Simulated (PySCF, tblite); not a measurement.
**C6H6BBr: geometry, infrared bands and NMR shifts**

Wanted: the infrared bands and NMR shifts of C6H6BBr (`BrB[C@]12C=C[C@H]1C=C2`), by calculation.

Computed with tblite 0.8.0 and PySCF 2.14.0, with density-fitted response routines of our own, on a single molecule in the gas phase. Atoms are numbered from 0 throughout.

## Step 1: Starting geometry

14 atoms, charge 0, multiplicity 1; geometry from: force field or distance geometry start.

Bonds of the start (Å): Br0–B1 2.00, B1–C2 1.59, C2–C3 1.52, C3–C4 1.40, C4–C5 1.49, C5–C6 1.50, C6–C7 1.39, C5–C2 1.36, C7–C2 1.50, B1–H8 1.20, C3–H9 1.07, C4–H10 1.08, C5–H11 1.12, C6–H12 1.10, C7–H13 1.09.

## Step 2: Geometry optimisation with GFN2-xTB

Job settings and geometry (Å):

```
{"job": {"kind": "relax", "xc": "GFN2-xTB", "basis": "xTB"}, "charge": 0, "multiplicity": 1}
Br     2.614400    -1.272500    -1.932000
B      1.790100    -0.578700    -0.246000
C      0.256200    -0.171800    -0.224800
C     -0.184500     0.924600    -1.178000
C     -0.671800     1.640500    -0.080300
C     -0.220600     0.546500     0.832300
C     -1.237700    -0.513800     1.113500
C     -0.747900    -1.246900     0.044700
H      2.292300    -0.945300     0.777700
H     -0.159300     1.061600    -2.239600
H     -1.182300     2.590300     0.034200
H      0.495100     0.810300     1.649400
H     -2.036700    -0.648100     1.854900
H     -1.008100    -2.197200    -0.428300
```

Started as:

```bash
> OMP_NUM_THREADS=1 python probes_run.py task.json out
```

The driver reads the jobs from task.json and runs them one after another.

The program printed:

```text
step      E/eV     max force
  0    -573.82545    8.641
  1    -574.77023    2.158
  2    -574.92960    1.505
  3    -575.02036    0.992
  4    -575.06575    0.845
  5    -575.10862    0.592
  6    -575.12828    0.426
  7    -575.13676    0.303
  8    -575.14309    0.366
  9    -575.14887    0.323
 10    -575.15508    0.215
 11    -575.15899    0.187
 12    -575.16286    0.168
 13    -575.16539    0.156
 14    -575.16720    0.099
 15    -575.16858    0.100
 16    -575.16993    0.089
 17    -575.17131    0.100
 18    -575.17287    0.101
 19    -575.17445    0.099
 20    -575.17578    0.078
 21    -575.17686    0.076
 22    -575.17790    0.097
 23    -575.17902    0.104
 24    -575.18003    0.074
 25    -575.18071    0.061
 26    -575.18114    0.063
 27    -575.18153    0.055
 28    -575.18196    0.050
 29    -575.18244    0.053
 30    -575.18296    0.058
 31    -575.18352    0.061
 32    -575.18408    0.055
 33    -575.18451    0.039
 34    -575.18478    0.039
 35    -575.18496    0.035
 36    -575.18513    0.035
 37    -575.18531    0.030
 38    -575.18543    0.021
 39    -575.18551    0.020
 40    -575.18558    0.022
 41    -575.18567    0.029
 42    -575.18582    0.035
 43    -575.18602    0.039
 44    -575.18629    0.051
 45    -575.18670    0.069
 46    -575.18742    0.083
 47    -575.18858    0.103
 48    -575.18999    0.104
 49    -575.19141    0.080
 50    -575.19217    0.090
 51    -575.19256    0.082
 52    -575.19324    0.080
 53    -575.19456    0.160
 54    -575.19588    0.104
 55    -575.19919    0.113
 56    -575.20325    0.137
 57    -575.20456    0.170
 58    -575.20156    0.435
 59    -575.20794    0.087
 60    -575.20928    0.082
 61    -575.21117    0.336
 62    -575.21402    0.097
 63    -575.21543    0.093
 64    -575.21804    0.172
 65    -575.21938    0.085
 66    -575.22056    0.073
 67    -575.22194    0.058
 68    -575.22261    0.062
 69    -575.22331    0.071
 70    -575.22383    0.081
 71    -575.22436    0.085
 72    -575.22508    0.082
 73    -575.22605    0.096
 74    -575.22708    0.070
 75    -575.22719    0.201
 76    -575.22853    0.076
 77    -575.22909    0.057
 78    -575.23005    0.068
 79    -575.23028    0.020
 80    -575.23036    0.023
 81    -575.23039    0.020
 82    -575.23044    0.023
 83    -575.23053    0.024
 84    -575.23061    0.027
 85    -575.23072    0.029
 86    -575.23083    0.031
 87    -575.23091    0.025
 88    -575.23096    0.016
 89    -575.23100    0.015
 90    -575.23102    0.012
 91    -575.23104    0.008
```

Hardware: 1 thread of Arm Neoverse V2, shared host.

Along the way: (not every step is listed)

```
step  energy from step 0 (eV)  largest force (eV/Å)
   0                   0.0000                8.6411
   1                  -0.9448                2.1576
   2                  -1.1042                1.5050
   3                  -1.1949                0.9916
   4                  -1.2403                0.8450
   5                  -1.2832                0.5921
   6                  -1.3028                0.4259
   7                  -1.3113                0.3030
   8                  -1.3176                0.3662
  15                  -1.3431                0.0998
  22                  -1.3524                0.0968
  29                  -1.3570                0.0533
  36                  -1.3597                0.0349
  43                  -1.3606                0.0393
  50                  -1.3667                0.0902
  57                  -1.3791                0.1704
  64                  -1.3926                0.1720
  71                  -1.3989                0.0849
  78                  -1.4046                0.0678
  85                  -1.4053                0.0291
  86                  -1.4054                0.0306
  87                  -1.4055                0.0245
  88                  -1.4055                0.0158
  89                  -1.4055                0.0152
  90                  -1.4056                0.0116
  91                  -1.4056                0.0077
```

Close pairs (by a distance rule), those that changed most:

```
  bond  before (Å)  after (Å)  change (Å)
 C2–C5       1.364      1.600      +0.236
Br0–B1       2.001      1.868      -0.133
 C3–C4       1.398      1.327      -0.071
 C6–C7       1.386      1.328      -0.058
 B1–C2       1.587      1.546      -0.041
C5–H11       1.118      1.085      -0.033
C6–H12       1.098      1.074      -0.025
 B1–H8       1.198      1.173      -0.025
```

The final coordinates are the input of the step that follows.

## Step 3: Vibrational analysis with GFN2-xTB

Job settings and geometry (Å):

```
{"job": {"kind": "ir", "xc": "GFN2-xTB", "basis": "xTB"}, "charge": 0, "multiplicity": 1}
Br     3.022309     0.148148    -1.256418
B      1.720510    -0.854304    -0.367399
C      0.253296    -0.368811    -0.333653
C     -0.265059     0.740411    -1.234896
C     -0.585977     1.563221    -0.244322
C     -0.170965     0.617345     0.852393
C     -1.189960    -0.435012     1.200642
C     -0.865143    -1.245890     0.200908
H      2.063940    -1.818754     0.205472
H     -0.328432     0.778412    -2.305615
H     -1.014205     2.545140    -0.179376
H      0.513614     0.965454     1.619046
H     -1.921905    -0.450280     1.985890
H     -1.232701    -2.185553    -0.164838
```

The program printed:

```text
mode    cm-1     km/mol
  1      37.6      3.68
  2     106.6      1.92
  3     166.6      2.63
  4     246.3      1.72
  5     360.3      0.44
  6     392.1      2.55
  7     492.3      2.66
  8     651.4      8.73
  9     675.9     90.59
 10     766.6     13.12
 11     766.9     15.55
 12     783.5     15.59
 13     810.3      0.54
 14     811.4      0.52
 15     846.8     25.00
 16     872.9     16.92
 17     938.6     40.34
 18     975.6      2.85
 19    1013.8     15.35
 20    1035.8     15.71
 21    1057.5     15.31
 22    1071.3      4.59
 23    1095.2     33.14
 24    1122.9     36.32
 25    1154.7     15.37
 26    1194.6     69.10
 27    1223.7      0.30
 28    1265.5    131.87
 29    1634.4      7.55
 30    1655.7      0.27
 31    2626.9     84.80
 32    3011.8     40.88
 33    3124.3     17.45
 34    3128.9     26.76
 35    3143.7     65.82
 36    3148.1     28.65
```

Which atoms move in the most intense modes:

```
cm⁻¹  km/mol                                 atoms
 676    90.6                      H8 52 %, B1 36 %
 939    40.3             C2 45 %, C3 17 %, C7 16 %
1123    36.3  C2 25 %, H11 22 %, H8 14 %, H10 10 %
1195    69.1  C6 17 %, C4 15 %, H12 14 %, H10 13 %
1266   131.9             C2 53 %, B1 12 %, C7 10 %
2627    84.8                               H8 92 %
3012    40.9                              H11 93 %
3144    65.8                    H13 53 %, H12 31 %
```

## Step 4: NMR shieldings: PBE0/pcSseg-1

Settings changed since step 3:

```diff
@@ -1,2 +1,2 @@
-{"job": {"kind": "ir", "xc": "GFN2-xTB", "basis": "xTB"}, "charge": 0, "multiplicity": 1}
+{"job": {"kind": "nmr", "xc": "PBE0", "basis": "pcSseg-1"}, "charge": 0, "multiplicity": 1}
 Br     3.022309     0.148148    -1.256418
```

Level: GIAO PBE0/pcSseg-1 NMR shielding, non-relativistic, gas phase.

The program printed:

```text
coarse grid: 58424 points
cycle   1  E = -2830.2001846935  dE =  2.546e-01  |g| = 7.546e-01  |ddm| = 3.711e+00
cycle   2  E = -2830.2014357433  dE = -1.251e-03  |g| = 4.923e-01  |ddm| = 8.004e-01
cycle   3  E = -2830.2331077231  dE = -3.167e-02  |g| = 1.629e-01  |ddm| = 5.607e-01
cycle   4  E = -2830.2390913985  dE = -5.984e-03  |g| = 4.011e-02  |ddm| = 2.049e-01
cycle   5  E = -2830.2393851903  dE = -2.938e-04  |g| = 1.657e-02  |ddm| = 4.722e-02
cycle   6  E = -2830.2394519177  dE = -6.673e-05  |g| = 4.613e-03  |ddm| = 1.765e-02
cycle   7  E = -2830.2394568822  dE = -4.965e-06  |g| = 1.012e-03  |ddm| = 4.906e-03
final grid: 123768 points
cycle   8  E = -2830.2394603641  dE =  1.886e-07  |g| = 1.394e-03  |ddm| = 3.113e-03
cycle   9  E = -2830.2394594085  dE =  9.556e-07  |g| = 2.377e-03  |ddm| = 3.635e-03
cycle  10  E = -2830.2394608143  dE = -1.406e-06  |g| = 3.818e-04  |ddm| = 2.350e-03
cycle  11  E = -2830.2394608516  dE = -3.728e-08  |g| = 2.641e-05  |ddm| = 3.659e-04
cycle  12  E = -2830.2394608518  dE = -2.010e-10  |g| = 9.904e-06  |ddm| = 4.548e-05
converged SCF energy = -2830.2394608518

GIAO shielding tensors (ppm)
atom      isotropic    diamagn.    paramagn.     s11        s22        s33       span
  0 Br    2075.640    3123.468   -1047.828   1381.994   2035.069   2809.858   1427.864
  1 B       23.956     187.438    -163.482    -34.114     -4.894    110.877    144.991
  2 C      117.480     253.179    -135.700    102.216    108.219    142.004     39.788
  3 C       25.640     251.217    -225.577    -92.956      5.353    164.523    257.479
  4 C       35.146     252.754    -217.607    -78.611     22.587    161.464    240.075
  5 C      127.854     248.940    -121.086     97.678    132.999    152.886     55.208
  6 C       34.160     252.625    -218.465    -79.504     23.333    158.651    238.155
  7 C       27.207     250.221    -223.014    -89.471      9.538    161.554    251.025
  8 H       24.175      27.963      -3.788     21.365     23.709     27.450      6.085
  9 H       24.289      31.510      -7.221     21.918     23.896     27.051      5.133
 10 H       24.674      31.485      -6.811     23.518     24.898     25.608      2.090
 11 H       27.596      30.473      -2.877     25.815     27.713     29.260      3.445
 12 H       24.675      31.302      -6.627     23.360     24.811     25.855      2.494
 13 H       24.238      31.112      -6.874     22.311     24.761     25.643      3.332
```

It took 24 s on 1 thread of Arm Neoverse V2, shared host; peak memory 0.79 GiB.

The references, computed at this level on geometries of the same kind, shield at (ppm): 1H TMS 31.72, 13C TMS 186.9, 11B BF3·OEt2 100.1, 79Br HBr 2622. Their shielding less the atom's gives the shift. The references are single molecules in the gas phase. Atoms listed in one row are averaged.

```
   atoms                                       environment  σ (ppm)  δ (ppm)  δ scaled to CDCl3
  C3, C7                                         alkene CH     26.4    160.5              154.7
  C4, C6                                         alkene CH     34.7    152.3              146.7
      C2  allylic fully substituted sp3 carbon bonded to B    117.5     69.4               65.9
      C5                                    allylic sp3 CH    127.9     59.1               55.7
      H8               hydrogen on a boron bonded to C, Br    24.17     7.54                  –
 H9, H13                          hydrogen on an alkene CH    24.26     7.45               7.13
H10, H12                          hydrogen on an alkene CH    24.67     7.04               6.74
     H11                     hydrogen on an allylic sp3 CH    27.60     4.12               3.99
     Br0                               bromine bonded to B     2076      546                  –
      B1                          boron bonded to C, Br, H     24.0     76.1                  –
```

The scaled column applies a straight-line fit of computed shieldings to shifts measured in CDCl3, with any fitted terms for Cl, Br or S neighbours (root-mean-square error 0.16 ppm for H, 1.9 ppm for C).

Charges from the same density, by scheme (e):

```
 atoms  Mulliken    IAO  Hirshfeld  ESP fit
   Br0     -0.21   0.01      -0.04    -0.09
    B1      0.44   0.01       0.12    -0.03
    C2     -0.49  -0.11      -0.07     0.38
C3, C7      0.01  -0.14      -0.05    -0.30
C4, C6     -0.03  -0.16      -0.05    -0.25
    C5     -0.16  -0.09      -0.02     0.10
```

Mayer bond orders: Br0–B1 1.18, B1–C2 0.92, C2–C3 0.99, C3–C4 1.79, C4–C5 0.99, C5–C6 0.99, C6–C7 1.80, C5–C2 0.93, C7–C2 0.99.

Ring of atoms C2, C3, C4, C5: NICS(0) -1.3, NICS(1) -1.7, NICS(1)zz -2.5 ppm (means of both faces).

Ring of atoms C2, C5, C6, C7: NICS(0) -0.9, NICS(1) -1.6, NICS(1)zz -1.1 ppm (means of both faces).

## Step 5: Summary of results

| quantity | value |
| --- | --- |
| strongest single infrared mode (GFN2-xTB) | 1266 cm⁻¹, 132 km/mol |
| zero-point energy (GFN2-xTB) | 62.1 kcal/mol |
| 13C shifts against TMS (PBE0/pcSseg-1, means over atoms taken as alike) | 160.5, 152.3, 69.4, 59.1 ppm |
| 1H shifts against TMS (PBE0/pcSseg-1, means over atoms taken as alike) | 7.54, 7.45, 7.04, 4.12 ppm |
| 79Br shifts against HBr (PBE0/pcSseg-1) | 546 ppm |
| 11B shifts against BF3·OEt2 (PBE0/pcSseg-1) | 76.1 ppm |

**Reading.** Over 91 steps the energy fell by 1.406 eV; of the close pairs, C2–C5 changed most, 1.364 to 1.600 Å. All 36 modes are real, so the xTB geometry is a minimum. The strongest single mode, at 1266 cm⁻¹, moves mainly C2. GFN2-xTB is a fitted tight-binding method: band positions and strengths are rough. Its intensities can rank the bands wrongly. At PBE0/pcSseg-1: The largest span, 1428 ppm, is at Br0, where the paramagnetic term is -1048 ppm. Spin-orbit coupling is left out, which matters for shieldings and couplings at and beside the heavy atoms.
